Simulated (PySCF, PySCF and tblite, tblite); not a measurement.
**C₇H₇NO: conformers and averaged spectra**

Aim: find the conformers of C₇H₇NO (`N#CCC1=CCC=CO1`), weigh them, and average their properties.

Computed with tblite 0.8.0 (tight binding) and PySCF 2.14.0 (DFT, with response routines of our own); each step states its level. Atoms count from 0 throughout.

### Step 1. The molecule as given

16 atoms, charge 0, multiplicity 1; geometry from: MMFF94s geometry.

Bonds of the start (Å): C1–C2 1.46, C2–C3 1.52, C2–H10 1.09, C2–H9 1.09, C3–C4 1.34, C3–O8 1.40, C4–C5 1.50, C4–H11 1.08, C5–C6 1.49, C5–H12 1.09, C5–H13 1.09, C6–C7 1.34, C6–H14 1.09, C7–H15 1.09, C7–O8 1.38, N0–C1 1.17.

### Step 2. GFN2-xTB relaxation, conformer 1

Job settings and geometry (Å):

```
{"job": {"xc": "GFN2-xTB", "basis": "xTB", "kind": "relax"}, "charge": 0, "multiplicity": 1}
N      3.742700     1.175100     0.132900
C      2.954200     0.334000    -0.045100
C      1.997000    -0.755000    -0.248800
C      0.543700    -0.351100    -0.048800
C      0.080600     0.854300     0.325800
C     -1.385600     1.141800     0.500600
C     -2.228900    -0.057800     0.241000
C     -1.674800    -1.223600    -0.103500
O     -0.323500    -1.430600    -0.260000
H      2.095400    -1.130600    -1.271100
H      2.222400    -1.584700     0.420700
H      0.748000     1.690200     0.494100
H     -1.683000     1.948500    -0.168200
H     -1.547300     1.490800     1.524800
H     -3.308500     0.040100     0.351100
H     -2.240000    -2.132300    -0.296000
```

Command:

```console
> OMP_NUM_THREADS=1 python ens_run.py task.json out
```

The driver reads the study from task.json and runs its stages one after another.

Standard output:

```text
step      E/eV     max force
  0    -692.98741    2.990
  1    -692.86595    8.438
  2    -693.05596    1.070
  3    -693.06673    0.819
  4    -693.08316    0.345
  5    -693.09941    0.359
  6    -693.10675    0.281
  7    -693.11064    0.185
  8    -693.11296    0.181
  9    -693.11498    0.161
 10    -693.11628    0.076
 11    -693.11687    0.069
 12    -693.11746    0.083
 13    -693.11791    0.087
 14    -693.11819    0.041
 15    -693.11833    0.036
 16    -693.11833    0.036
 17    -693.11839    0.037
 18    -693.11853    0.131
 19    -693.11862    0.091
 20    -693.11872    0.054
 21    -693.11883    0.031
 22    -693.11899    0.050
 23    -693.11909    0.053
 24    -693.11920    0.035
 25    -693.11931    0.028
 26    -693.11941    0.030
 27    -693.11950    0.029
 28    -693.11958    0.027
 29    -693.11966    0.022
 30    -693.11972    0.023
 31    -693.11977    0.022
 32    -693.11982    0.016
 33    -693.11986    0.011
 34    -693.11988    0.011
 35    -693.11989    0.012
 36    -693.11990    0.009
 37    -693.11991    0.009
 38    -693.11992    0.010
 39    -693.11993    0.007
 40    -693.11993    0.004
```

Relaxing gained 0.133 eV and moved the atoms by 0.05 Å on average (rms).

GFN2-xTB relaxation, conformer 2:

Job settings and geometry (Å):

```
{"job": {"xc": "GFN2-xTB", "basis": "xTB", "kind": "relax"}, "charge": 0, "multiplicity": 1}
N      3.612600     1.259700     0.716200
C      2.888300     0.544200     0.140400
C      2.035900    -0.405600    -0.569700
C      0.576300    -0.133800    -0.280100
C     -0.194600    -0.964400     0.474600
C     -1.648300    -0.677100     0.728300
C     -2.096300     0.593800     0.072400
C     -1.248000     1.338800    -0.645600
O      0.073200     1.011800    -0.858100
H      2.189300    -0.313900    -1.648400
H      2.296200    -1.430400    -0.302500
H      0.213600    -1.869400     0.908900
H     -1.809200    -0.600600     1.822000
H     -2.243700    -1.511800     0.356600
H     -3.132100     0.908000     0.206200
H     -1.520800     2.259600    -1.132600
```

Standard output:

```text
step      E/eV     max force
  0    -692.94838    3.335
  1    -692.75348   10.356
  2    -693.03326    1.723
  3    -693.04124    1.580
  4    -693.07321    0.242
  5    -693.08247    0.251
  6    -693.09360    0.358
  7    -693.09786    0.285
  8    -693.10028    0.145
  9    -693.10214    0.151
 10    -693.10365    0.138
 11    -693.10424    0.074
 12    -693.10482    0.074
 13    -693.10529    0.104
 14    -693.10570    0.072
 15    -693.10600    0.047
 16    -693.10631    0.052
 17    -693.10668    0.091
 18    -693.10711    0.091
 19    -693.10758    0.075
 20    -693.10805    0.074
 21    -693.10844    0.069
 22    -693.10876    0.058
 23    -693.10900    0.038
 24    -693.10900    0.038
 25    -693.10911    0.034
 26    -693.10922    0.166
 27    -693.10931    0.097
 28    -693.10942    0.041
 29    -693.10949    0.024
 30    -693.10966    0.058
 31    -693.10973    0.043
 32    -693.10982    0.021
 33    -693.10992    0.044
 34    -693.11009    0.072
 35    -693.11024    0.064
 36    -693.11041    0.041
 37    -693.11060    0.039
 38    -693.11081    0.061
 39    -693.11103    0.065
 40    -693.11128    0.053
 41    -693.11155    0.049
 42    -693.11179    0.045
 43    -693.11197    0.054
 44    -693.11212    0.042
 45    -693.11227    0.043
 46    -693.11244    0.055
 47    -693.11260    0.041
 48    -693.11273    0.027
 49    -693.11283    0.032
 50    -693.11292    0.033
 51    -693.11302    0.031
 52    -693.11314    0.026
 53    -693.11329    0.030
 54    -693.11343    0.028
 55    -693.11354    0.025
 56    -693.11361    0.020
 57    -693.11367    0.018
 58    -693.11373    0.023
 59    -693.11380    0.028
 60    -693.11387    0.022
 61    -693.11394    0.021
 62    -693.11402    0.023
 63    -693.11408    0.027
 64    -693.11413    0.029
 65    -693.11417    0.015
 66    -693.11421    0.020
 67    -693.11426    0.037
 68    -693.11431    0.024
 69    -693.11436    0.024
 70    -693.11441    0.026
 71    -693.11447    0.043
 72    -693.11455    0.050
 73    -693.11462    0.035
 74    -693.11470    0.026
 75    -693.11477    0.035
 76    -693.11485    0.055
 77    -693.11494    0.054
 78    -693.11501    0.036
 79    -693.11508    0.018
 80    -693.11513    0.024
 81    -693.11518    0.027
 82    -693.11523    0.023
 83    -693.11527    0.017
 84    -693.11532    0.017
 85    -693.11536    0.026
 86    -693.11538    0.013
 87    -693.11540    0.016
 88    -693.11541    0.012
 89    -693.11543    0.015
 90    -693.11545    0.024
 91    -693.11547    0.014
 92    -693.11550    0.018
 93    -693.11553    0.020
 94    -693.11558    0.018
 95    -693.11562    0.024
 96    -693.11570    0.022
 97    -693.11581    0.033
 98    -693.11597    0.037
 99    -693.11620    0.045
100    -693.11648    0.044
101    -693.11672    0.034
102    -693.11669    0.137
103    -693.11692    0.060
104    -693.11700    0.032
105    -693.11711    0.014
106    -693.11720    0.014
107    -693.11724    0.017
108    -693.11728    0.014
109    -693.11733    0.015
110    -693.11737    0.015
111    -693.11740    0.015
112    -693.11745    0.021
113    -693.11751    0.018
114    -693.11756    0.014
115    -693.11758    0.011
116    -693.11760    0.009
117    -693.11761    0.008
118    -693.11763    0.008
119    -693.11763    0.008
120    -693.11764    0.005
121    -693.11764    0.004
```

The energy fell by 0.169 eV, and the atoms moved 0.25 Å (root mean square).

### Step 3. Shieldings, conformer 1: B97-2/pcSseg-1 in acetonitrile

Job settings and geometry (Å):

```
{"job": {"xc": "B97-2", "basis": "pcSseg-1", "solvent": "acetonitrile", "kind": "nmr", "pop": true}, "charge": 0, "multiplicity": 1}
N      3.631536     1.174385     0.136647
C      2.882482     0.328152    -0.032257
C      1.958895    -0.753255    -0.250521
C      0.517429    -0.359494    -0.037345
C      0.087923     0.843668     0.315200
C     -1.367677     1.163369     0.509604
C     -2.189099    -0.065428     0.242864
C     -1.642817    -1.218147    -0.105132
O     -0.303936    -1.439817    -0.263521
H      2.081942    -1.121600    -1.275231
H      2.210103    -1.575301     0.429187
H      0.798684     1.639124     0.473230
H     -1.668762     1.976654    -0.163685
H     -1.541605     1.523888     1.531937
H     -3.259113     0.011535     0.342742
H     -2.203584    -2.118787    -0.304184
```

Standard output:

```text
coarse grid: 14096 points
cycle   1  E = -400.5586144623  dE =  1.519e+00  |g| = 6.182e-01  |ddm| = 3.908e+00
cycle   2  E = -400.4251506241  dE =  1.335e-01  |g| = 1.008e+00  |ddm| = 1.201e+00
cycle   3  E = -400.6328910125  dE = -2.077e-01  |g| = 1.869e-01  |ddm| = 7.728e-01
cycle   4  E = -400.6398805375  dE = -6.990e-03  |g| = 6.289e-02  |ddm| = 1.552e-01
cycle   5  E = -400.6406335085  dE = -7.530e-04  |g| = 1.430e-02  |ddm| = 4.481e-02
cycle   6  E = -400.6406777449  dE = -4.424e-05  |g| = 3.412e-03  |ddm| = 1.359e-02
cycle   7  E = -400.6406802575  dE = -2.513e-06  |g| = 9.529e-04  |ddm| = 3.576e-03
final grid: 138264 points
cycle   8  E = -400.6950730896  dE = -6.814e-05  |g| = 5.053e-03  |ddm| = 4.187e-02
cycle   9  E = -400.6950671162  dE =  5.973e-06  |g| = 7.688e-03  |ddm| = 8.329e-03
cycle  10  E = -400.6950773439  dE = -1.023e-05  |g| = 8.177e-04  |ddm| = 5.209e-03
cycle  11  E = -400.6950774566  dE = -1.127e-07  |g| = 4.380e-04  |ddm| = 8.270e-04
cycle  12  E = -400.6950774956  dE = -3.903e-08  |g| = 1.326e-04  |ddm| = 3.465e-04
cycle  13  E = -400.6950774990  dE = -3.326e-09  |g| = 4.524e-05  |ddm| = 1.179e-04
cycle  14  E = -400.6950774994  dE = -4.634e-10  |g| = 1.001e-05  |ddm| = 3.808e-05
converged SCF energy = -400.6950774994

GIAO shielding tensors (ppm)
atom      isotropic    diamagn.    paramagn.     s11        s22        s33       span
  0 N      -12.571     341.647    -354.218   -177.599   -160.410    300.296    477.895
  1 C       63.282     260.631    -197.349    -52.010    -49.211    291.066    343.076
  2 C      163.479     247.817     -84.338    142.622    164.265    183.552     40.930
  3 C       38.475     255.907    -217.432    -60.488     73.316    102.597    163.084
  4 C       82.550     259.247    -176.697     -7.805     95.324    160.132    167.936
  5 C      160.764     245.275     -84.510    145.182    161.041    176.070     30.888
  6 C       80.810     258.512    -177.702    -17.023     97.045    162.408    179.431
  7 C       41.280     248.132    -206.852    -55.980     74.424    105.397    161.377
  8 O      174.744     399.961    -225.218     60.801    140.347    323.083    262.281
  9 H       28.400      26.312       2.088     23.713     27.695     33.791     10.079
 10 H       28.399      25.942       2.456     23.711     27.693     33.791     10.080
 11 H       26.426      35.973      -9.547     23.158     25.804     30.317      7.159
 12 H       28.621      29.266      -0.645     24.623     26.663     34.575      9.952
 13 H       28.620      29.063      -0.443     24.623     26.660     34.577      9.954
 14 H       26.703      29.788      -3.085     24.927     27.398     27.784      2.857
 15 H       25.212      29.077      -3.865     22.396     26.089     27.152      4.755
```

It took 73 s on 1 thread of AMD EPYC, shared host; peak memory 1 GiB.

In short: HOMO -6.07 eV, LUMO -0.02 eV; dipole 4.32 D.

The fields below are evaluated on a grid from the run's orbitals.

Frontier orbitals at B97-2/pcSseg-1, with the share of their density that lies nearest to each atom:

```
orbital  energy (eV)                                                  lies on
   HOMO        -6.07  O8 21 %; C4, C6 about 18 % each; C3, C7 about 10 % each
   LUMO        -0.02                      C3, C4, C6 about 19 % each; C7 15 %
```

ELF in a plane through or near 12 of the atoms.

Ten even steps from ' ' (0.00) to '@' (1.00):
```
                                                        
                                                        
                                                        
                                  ##@@%%--              
                        ::====    @@@@@@%%..            
                        ++%%%%==..@@@@@@%%              
              ..--==::  ++%%++##++##@@%%::              
              ::**++==----##==##++**--::  ....          
            ..--==**::%%--####====%%%%++**@@%%++        
        ::++++##@@******----==  ..++%%--@@@@@@@@        
      ::==##**::==%%----**%%**::--%%::++@@@@@@@@        
    ..==**##%%====++  ::++----%%====%%==--****::        
    ::**%%--**%%##==  %%@@====@@::--==..                
    ::##@@@@####==    @@@@@@==--==**++..                
    ..**%%@@%%##--    @@@@%%..  ::==::                  
      ..++**++--..    ++##::                            
          ....                                          
                                                        
                                                        
                                                        
```
The map spans 12.3 Å across and 9.7 Å up, centred on the molecule. Atoms in the plane (x, y in Å): N0 (-3.6, -1.3), C1 (-2.9, -0.4), C2 (-2.0, 0.7), C3 (-0.5, 0.4), C4 (0.0, -0.9), C5 (1.4, -1.2), C6 (2.2, 0.1), C7 (1.6, 1.3), O8 (0.2, 1.5), H11 (-0.7, -1.7), H14 (3.3, 0.1), H15 (2.1, 2.3).

On the surface of density 0.002 e/bohr³ the electrostatic potential runs from -2.10 V near N0 to 1.50 V near H9.

### Step 4. Single-point energy, conformer 1: B3LYP/def2-SVP in acetonitrile

Changed since step 3:

```diff
@@ -1,2 +1,2 @@
-{"job": {"xc": "B97-2", "basis": "pcSseg-1", "solvent": "acetonitrile", "kind": "nmr", "pop": true}, "charge": 0, "multiplicity": 1}
+{"job": {"xc": "B3LYP", "basis": "def2-SVP", "solvent": "acetonitrile", "kind": "sp"}, "charge": 0, "multiplicity": 1}
 N      3.631536     1.174385     0.136647
```

Standard output:

```text
coarse grid: 14096 points
cycle   1  E = -400.4167874836  dE =  1.450e+00  |g| = 6.403e-01  |ddm| = 4.738e+00
cycle   2  E = -400.2541740563  dE =  1.626e-01  |g| = 1.078e+00  |ddm| = 1.610e+00
cycle   3  E = -400.4985731830  dE = -2.444e-01  |g| = 1.997e-01  |ddm| = 9.931e-01
cycle   4  E = -400.5069115694  dE = -8.338e-03  |g| = 6.697e-02  |ddm| = 2.028e-01
cycle   5  E = -400.5077837095  dE = -8.721e-04  |g| = 1.615e-02  |ddm| = 5.812e-02
cycle   6  E = -400.5078438052  dE = -6.010e-05  |g| = 3.682e-03  |ddm| = 1.947e-02
cycle   7  E = -400.5078467418  dE = -2.937e-06  |g| = 1.109e-03  |ddm| = 4.647e-03
final grid: 138264 points
cycle   8  E = -400.5888702288  dE = -4.561e-05  |g| = 4.985e-03  |ddm| = 4.635e-02
cycle   9  E = -400.5888668526  dE =  3.376e-06  |g| = 6.505e-03  |ddm| = 1.158e-02
cycle  10  E = -400.5888761816  dE = -9.329e-06  |g| = 1.206e-03  |ddm| = 6.697e-03
cycle  11  E = -400.5888764804  dE = -2.988e-07  |g| = 2.180e-04  |ddm| = 1.336e-03
cycle  12  E = -400.5888764848  dE = -4.435e-09  |g| = 1.676e-04  |ddm| = 2.814e-04
cycle  13  E = -400.5888764909  dE = -6.112e-09  |g| = 3.578e-05  |ddm| = 1.354e-04
cycle  14  E = -400.5888764912  dE = -2.575e-10  |g| = 1.250e-05  |ddm| = 3.938e-05
converged SCF energy = -400.5888764912
```

It took 19 s on 1 thread of AMD EPYC, shared host; peak memory 0.67 GiB.

This run: HOMO -5.94 eV, LUMO 0.01 eV; dipole 4.08 D.

### Step 5. Shieldings, conformer 2: B97-2/pcSseg-1 in acetonitrile

Job settings and geometry (Å):

```
{"job": {"xc": "B97-2", "basis": "pcSseg-1", "solvent": "acetonitrile", "kind": "nmr", "pop": false}, "charge": 0, "multiplicity": 1}
N      3.426913     0.880506     1.103171
C      2.809442     0.337850     0.309751
C      2.005138    -0.344538    -0.675878
C      0.542786    -0.140645    -0.356963
C     -0.141909    -0.875303     0.509462
C     -1.591606    -0.628118     0.818721
C     -2.059488     0.584661     0.065820
C     -1.276146     1.242519    -0.772038
O      0.020983     0.918458    -1.054882
H      2.221981     0.078012    -1.660259
H      2.260640    -1.406210    -0.666088
H      0.347123    -1.685012     1.027733
H     -1.725672    -0.481831     1.898142
H     -2.195218    -1.503885     0.544022
H     -3.071316     0.917489     0.227122
H     -1.581250     2.114991    -1.329247
```

Standard output:

```text
coarse grid: 14096 points
cycle   1  E = -400.5559286500  dE =  1.518e+00  |g| = 6.222e-01  |ddm| = 3.830e+00
cycle   2  E = -400.4179912384  dE =  1.379e-01  |g| = 1.021e+00  |ddm| = 1.195e+00
cycle   3  E = -400.6310461569  dE = -2.131e-01  |g| = 1.879e-01  |ddm| = 7.597e-01
cycle   4  E = -400.6381475965  dE = -7.101e-03  |g| = 6.282e-02  |ddm| = 1.533e-01
cycle   5  E = -400.6388842463  dE = -7.366e-04  |g| = 1.438e-02  |ddm| = 4.417e-02
cycle   6  E = -400.6389267603  dE = -4.251e-05  |g| = 3.558e-03  |ddm| = 1.310e-02
cycle   7  E = -400.6389292780  dE = -2.518e-06  |g| = 1.167e-03  |ddm| = 3.644e-03
final grid: 138264 points
cycle   8  E = -400.6938892012  dE = -6.394e-05  |g| = 6.669e-03  |ddm| = 3.581e-02
cycle   9  E = -400.6938733261  dE =  1.588e-05  |g| = 1.125e-02  |ddm| = 1.246e-02
cycle  10  E = -400.6938970162  dE = -2.369e-05  |g| = 9.004e-04  |ddm| = 8.260e-03
cycle  11  E = -400.6938971837  dE = -1.675e-07  |g| = 3.807e-04  |ddm| = 8.500e-04
cycle  12  E = -400.6938972109  dE = -2.723e-08  |g| = 1.466e-04  |ddm| = 3.103e-04
cycle  13  E = -400.6938972149  dE = -3.963e-09  |g| = 5.092e-05  |ddm| = 1.248e-04
cycle  14  E = -400.6938972154  dE = -5.684e-10  |g| = 1.096e-05  |ddm| = 3.906e-05
converged SCF energy = -400.6938972154

GIAO shielding tensors (ppm)
atom      isotropic    diamagn.    paramagn.     s11        s22        s33       span
  0 N       -2.311     341.433    -343.745   -161.779   -144.111    298.956    460.735
  1 C       60.922     259.890    -198.969    -56.513    -51.494    290.772    347.284
  2 C      163.362     247.582     -84.220    153.167    156.644    180.274     27.107
  3 C       38.446     255.932    -217.486    -61.125     75.303    101.160    162.285
  4 C       78.004     258.673    -180.669    -14.034     92.321    155.725    169.758
  5 C      160.208     245.599     -85.391    144.850    160.499    175.274     30.424
  6 C       80.637     258.878    -178.240    -17.362     96.652    162.621    179.983
  7 C       40.984     248.869    -207.885    -55.871     73.744    105.079    160.950
  8 O      169.446     400.547    -231.101     62.479    137.203    308.657    246.178
  9 H       28.742      26.756       1.986     24.834     27.660     33.733      8.899
 10 H       28.361      26.788       1.573     24.360     27.157     33.565      9.205
 11 H       26.553      33.800      -7.247     24.052     25.926     29.680      5.628
 12 H       28.676      29.433      -0.756     24.894     26.694     34.441      9.547
 13 H       28.588      28.702      -0.115     24.738     26.389     34.636      9.898
 14 H       26.739      30.126      -3.388     25.051     27.358     27.808      2.757
 15 H       25.226      29.685      -4.459     22.539     26.048     27.091      4.552
```

It took 51 s on 1 thread of AMD EPYC, shared host; peak memory 1 GiB.

In short: HOMO -6.06 eV, LUMO -0.25 eV; dipole 5.20 D.

### Step 6. Single-point energy, conformer 2: B3LYP/def2-SVP in acetonitrile

Changed since step 5:

```diff
@@ -1,2 +1,2 @@
-{"job": {"xc": "B97-2", "basis": "pcSseg-1", "solvent": "acetonitrile", "kind": "nmr", "pop": false}, "charge": 0, "multiplicity": 1}
+{"job": {"xc": "B3LYP", "basis": "def2-SVP", "solvent": "acetonitrile", "kind": "sp"}, "charge": 0, "multiplicity": 1}
 N      3.426913     0.880506     1.103171
```

Standard output:

```text
coarse grid: 14096 points
cycle   1  E = -400.4128522801  dE =  1.451e+00  |g| = 6.455e-01  |ddm| = 4.601e+00
cycle   2  E = -400.2441321809  dE =  1.687e-01  |g| = 1.093e+00  |ddm| = 1.409e+00
cycle   3  E = -400.4957198091  dE = -2.516e-01  |g| = 2.015e-01  |ddm| = 8.935e-01
cycle   4  E = -400.5042499266  dE = -8.530e-03  |g| = 6.706e-02  |ddm| = 1.941e-01
cycle   5  E = -400.5051085725  dE = -8.586e-04  |g| = 1.617e-02  |ddm| = 5.563e-02
cycle   6  E = -400.5051664239  dE = -5.785e-05  |g| = 3.762e-03  |ddm| = 1.807e-02
cycle   7  E = -400.5051693529  dE = -2.929e-06  |g| = 1.155e-03  |ddm| = 4.564e-03
final grid: 138264 points
cycle   8  E = -400.5867924417  dE = -4.200e-05  |g| = 6.203e-03  |ddm| = 3.733e-02
cycle   9  E = -400.5867803846  dE =  1.206e-05  |g| = 9.775e-03  |ddm| = 1.369e-02
cycle  10  E = -400.5868010679  dE = -2.068e-05  |g| = 1.507e-03  |ddm| = 8.873e-03
cycle  11  E = -400.5868015987  dE = -5.308e-07  |g| = 1.916e-04  |ddm| = 1.573e-03
cycle  12  E = -400.5868016014  dE = -2.678e-09  |g| = 1.582e-04  |ddm| = 2.537e-04
cycle  13  E = -400.5868016066  dE = -5.165e-09  |g| = 4.351e-05  |ddm| = 1.316e-04
cycle  14  E = -400.5868016070  dE = -3.868e-10  |g| = 1.335e-05  |ddm| = 4.265e-05
converged SCF energy = -400.5868016070
```

Wall time 22 s (1 thread of AMD EPYC, shared host); peak memory 0.69 GiB.

In short: HOMO -5.93 eV, LUMO -0.22 eV; dipole 4.87 D.

[end of part 1 of 2]
